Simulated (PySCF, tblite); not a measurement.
# C₆H₈GeO: geometry, infrared bands and NMR shifts

What infrared bands and NMR shifts should C₆H₈GeO (`C#[C][Ge@@H]1[CH2]C(=C)C[O]1`) show?

The runs use tblite 0.8.0 and PySCF 2.14.0, with density-fitted response routines of our own; the level of theory stands in each step. All values are computed, except where a source is named. Atoms are numbered from 0 throughout.

**1. The molecule as given**

16 atoms, charge 0, multiplicity 1; geometry from: force field or distance geometry start.

Bonds of the start (Å): C0–C1 1.20, C1–Ge2 1.85, Ge2–C3 1.98, C3–C4 1.49, C4–C5 1.33, C4–C6 1.47, C6–O7 1.42, O7–Ge2 1.81, C0–H8 1.08, Ge2–H9 1.54, C3–H10 1.11, C3–H11 1.08, C5–H12 1.09, C5–H13 1.09, C6–H14 1.10, C6–H15 1.11.

**2. Geometry optimisation with GFN2-xTB**

What the job is given:

```
{"job": {"kind": "relax", "xc": "GFN2-xTB", "basis": "xTB"}, "charge": 0, "multiplicity": 1}
C      3.201700     0.067800     2.185500
C      2.469300     0.122300     1.230400
Ge     1.366100     0.216600    -0.252200
C     -0.270300     1.276800     0.112700
C     -1.266900     0.269100    -0.358600
C     -2.562000     0.299100    -0.044700
C     -0.658800    -0.735800    -1.241300
O      0.449100    -1.310300    -0.566300
H      3.852000     0.042400     3.043500
H      2.047800     0.733200    -1.529900
H     -0.451500     1.355600     1.207700
H     -0.287500     2.220600    -0.404600
H     -3.265300    -0.452900    -0.411500
H     -2.980900     1.063200     0.607700
H     -0.249200    -0.346400    -2.189700
H     -1.401200    -1.544700    -1.400000
```

Started as:

```
OMP_NUM_THREADS=1 python probes_run.py task.json out
```

One launch serves the whole session: the jobs run in the order shown.

**Question.** This job is followed by: GFN2-xTB harmonic vibrations, gas phase; GIAO PBE0/pcSseg-1 NMR shielding, non-relativistic, gas phase. What will the session give for the following? strongest single infrared mode (GFN2-xTB); zero-point energy (GFN2-xTB); ¹³C shifts against TMS (PBE0/pcSseg-1); ¹H shifts against TMS (PBE0/pcSseg-1); ⁷³Ge shifts against GeMe4 (PBE0/pcSseg-1); ¹⁷O shifts against H2O (PBE0/pcSseg-1).

**Answer**, as computed:

```
                                 quantity                                               value
strongest single infrared mode (GFN2-xTB)                               1900 cm⁻¹, 429 km/mol
             zero-point energy (GFN2-xTB)                                       71.8 kcal/mol
   ¹³C shifts against TMS (PBE0/pcSseg-1)           156.9, 114.2, 102.5, 89.3, 76.4, 26.1 ppm
    ¹H shifts against TMS (PBE0/pcSseg-1)  5.67, 5.39, 5.34, 4.77, 4.66, 2.28, 2.20, 1.93 ppm
⁷³Ge shifts against GeMe4 (PBE0/pcSseg-1)                                               9 ppm
   ¹⁷O shifts against H2O (PBE0/pcSseg-1)                                            42.4 ppm
```

The optimisation took 134 steps and gained 0.553 eV; among the close pairs (by a distance rule), C1–Ge2 changed most, from 1.850 to 1.913 Å. All 42 modes are real, so the xTB geometry is a minimum. The strongest single mode, at 1900 cm⁻¹, moves mainly H9. GFN2-xTB is a fitted tight-binding method: band positions and strengths are rough. Its intensities can rank the bands wrongly. C4 (fully substituted alkene carbon) lies farthest downfield among carbon, at 156.9 ppm; an sp2 carbon of a C=C bond. At PBE0/pcSseg-1: Shielding is most anisotropic at C1 (span 294 ppm, paramagnetic term -171 ppm). Spin-orbit coupling is left out, which matters for shieldings and couplings at and beside the heavy atoms.

Wall time with 16 atoms in the input: PBE0/pcSseg-1 NMR shielding in PySCF, 67 s, on one thread of Arm Neoverse N1. The hosts were shared, so the times are rough.
